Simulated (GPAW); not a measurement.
Runs of GPAW 26.7.0 on GaF. Symmetry: Pm-3m, No. 221, cubic system. The conventional cell has a = 3.166 Å, b = 3.166 Å, c = 3.166 Å, α = 90.00°, β = 90.00°, γ = 90.00°. Ga (site symmetry m-3m) is surrounded by 8 F at 2.74 Å. F (site symmetry m-3m) is surrounded by 8 Ga at 2.74 Å. The cell was built by a generator and needn't be a form met in nature.

| task | level | potentials or basis | cell | k mesh | cutoff (eV) | maxiter | optimizer | fmax | max steps | convergence | gap on the mesh (eV) | pressure (GPa) | relaxed volume (Å³/atom) |
| --- | --- | --- | --- | --- | --- | --- | --- | --- | --- | --- | --- | --- | --- |
| relaxation of cell and atoms | RPBE+D3(BJ)+ATM | the program's PAW data sets (release 1.2.1) made for this functional, pw | relaxed | 8 × 8 × 8 | 800 | 150 | BFGS | 0.02 eV/Å | 60 | density=1e-05 forces=0.0001 | 0.72 | -0.1 | 16.69 |
| band structure | AM05 | PAW data sets generated in the run's folder for this functional, pw | as given | 8 × 8 × 8 | 800 | 150 | - | - | - | - | 0.26 | (c) | - |
| relaxation of cell and atoms | RPBE | the program's PAW data sets (release 1.2.1) made for this functional, pw | relaxed | 8 × 8 × 8 | 800 | 150 | BFGS | 0.02 eV/Å | 60 | density=1e-05 forces=0.0001 | 0.55 | 0.0 | 16.31 |
| band structure | PBE | GPAW PAW data sets (gpaw-data 1.2.1), pw | as given | 8 × 8 × 8 | 800 | 150 | - | - | - | - | 0.34 | (d) | - |
| band structure | LDA | the program's PAW data sets (release 1.2.1) made for this functional, pw | as given | 8 × 8 × 8 | 800 | 150 | - | - | - | - | (a) | -8.1 | - |
| band structure | vdW-DF2 | GPAW PAW data sets (gpaw-data 1.2.1), pw | as given | 8 × 8 × 8 | 800 | 150 | - | - | - | - | (b) | - | - |
| band structure | RPBE | the program's PAW data sets (release 1.2.1) made for this functional, pw | as given | 8 × 8 × 8 | 800 | 150 | - | - | - | - | 0.34 | 1.2 | - |

Alike in all rows: no spin polarisation; smearing fermi-dirac 0.05 eV.

Q: Fill in the values left out.

A: (a) 0.36; (b) 0.91; (c) -4.3; (d) -1.7.

Caveats: the data sets keep Ga 3d, Li 1s and Be 1s frozen, and some such compounds lay over 1.5 % in volume off other programs (some runs); the real-space grid changes only in steps as the cell moves (some runs); the PAW data sets were made with another functional, which shifts forces and pressure a little (some runs).

A k mesh can miss the band edges, and the runs leave out spin-orbit coupling on Ga.

Not every run made on this cell is shown here.

Cost: 7 timed runs behind this (inputs of 2 atoms) took 25 to 73 s of wall time each (median 27 s), on one thread of Arm Neoverse V1 or Arm Neoverse V2. For example: LDA band structure, 25 s; RPBE band structure, 25 s; PBE band structure, 25 s; vdW-DF2 band structure, 27 s; AM05 band structure, 27 s; RPBE cell relaxation, 42 s. This isn't a like-for-like benchmark. The hosts were shared with other jobs.
